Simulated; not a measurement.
Write a Python script for the Python package of the program (0.2.0) that makes a single point in a Gaussian basis of H11NSi4, SMILES N[SiH]([SiH3])[SiH2][SiH3]. Level of theory: revpbe0, 6-31G* basis, multiplicity 1.

Input file `h11nsi4.xyz`:
```text
16

N    -2.00310   -0.74680   -1.71920
Si   -0.71160    0.09310   -0.97340
Si   -1.39370    1.71370    0.54600
Si    0.68520   -1.33240    0.20460
Si    2.47400   -0.09450    0.92970
H    -2.51060   -1.32580   -1.05180
H    -1.65400   -1.38010   -2.43700
H     0.04940    0.70450   -2.08930
H    -0.20690    2.43640    1.07290
H    -2.09540    1.06030    1.68340
H    -2.31050    2.69590   -0.09160
H    -0.06810   -1.94570    1.33580
H     1.11830   -2.43880   -0.69760
H     2.02040    0.94470    1.88940
H     3.46790   -0.96240    1.61500
H     3.13880    0.57780   -0.21700
```

The script, `energy_h11nsi4.py`:
```python
from pathlib import Path
import warnings

import dft


def main() -> None:
    warnings.simplefilter("ignore", dft.DeckWarning)

    mol = dft.Crystal.molecule_from_extxyz("h11nsi4.xyz")

    calc = mol.calculation()
    calc = calc.basis(gaussian="6-31G*")
    calc = calc.functional("revpbe0")
    calc = calc.orbitals()
    done = calc.run(threads=1, runs_dir="out")
    report = done.report

    print("reference energy %16.6f eV" % report["reference_energy_ev"])
    print("total energy     %16.6f eV" % report["free_energy_ev"])
    print("occupied orbitals outside the frozen core (up, down):", report["n_occupied"], " frozen:", report["n_frozen"], " virtual:", report["n_virtual"])

    field = report["mean_field"]
    print("<S^2> =", round(abs(field["state"]["spin_squared"]), 4), " all-electron relativity setting:", field["relativity"])
    print("passes:", field["passes"])
    if "symmetry" in field:
        print("occupied orbitals by irrep:", field["symmetry"]["occupied"])

    lines = Path(report["orbitals_path"]).read_text().splitlines()
    field_of = lambda key: [line.split("=")[1].strip() for line in lines if line.startswith(key)]
    orbitals = [(27.211386 * float(e), s, float(n)) for e, s, n in zip(field_of("Ene="), field_of("Spin="), field_of("Occup="))]
    homo = max(e for e, _, n in orbitals if n > 0.5)
    lumo = min(e for e, _, n in orbitals if n < 0.5)
    for e, spin, n in sorted(orbitals):
        if homo - 6 < e < lumo + 5:
            print(f"{spin:6s} {e:10.3f} eV  occupation {n:.0f}")


if __name__ == "__main__":
    main()
```

```console
$ python energy_h11nsi4.py
reference energy    -33171.515545 eV
total energy        -33171.515545 eV
occupied orbitals outside the frozen core (up, down): [37, 37]  frozen: 0  virtual: [76, 76]
<S^2> = 0.0  all-electron relativity setting: none
passes: {'evaluations': 16, 'products': 11}
occupied orbitals by irrep: [{'A': 37}, {'A': 37}]
Alpha     -10.947 eV  occupation 2
Alpha     -10.344 eV  occupation 2
Alpha      -9.962 eV  occupation 2
Alpha      -9.872 eV  occupation 2
Alpha      -9.677 eV  occupation 2
Alpha      -9.471 eV  occupation 2
Alpha      -9.044 eV  occupation 2
Alpha      -8.711 eV  occupation 2
Alpha      -8.277 eV  occupation 2
Alpha      -6.683 eV  occupation 2
Alpha      -0.208 eV  occupation 0
Alpha       0.338 eV  occupation 0
Alpha       0.601 eV  occupation 0
Alpha       0.993 eV  occupation 0
Alpha       1.147 eV  occupation 0
Alpha       1.380 eV  occupation 0
Alpha       1.679 eV  occupation 0
Alpha       2.390 eV  occupation 0
Alpha       2.886 eV  occupation 0
Alpha       2.922 eV  occupation 0
Alpha       3.613 eV  occupation 0
Alpha       3.856 eV  occupation 0
Alpha       4.168 eV  occupation 0
Alpha       4.402 eV  occupation 0
```

Total energies depend on the basis set; only differences at equal settings carry meaning. The geometry is a force-field or estimated start, not a minimum of this method, and the basis set is short of its limit. Alpha marks a spatial orbital of a restricted run, filled by both spins. Levels such as HOMO and LUMO are orbital energies: with these approximate functionals they aren't the ionisation energy and electron affinity, and their gap isn't the fundamental gap. It ran for 6.9 s on 1 thread of Arm Neoverse V1, on a shared host, peak memory 0.33 GiB.

(Lines on the test bed's own set-up are left out of the output.)
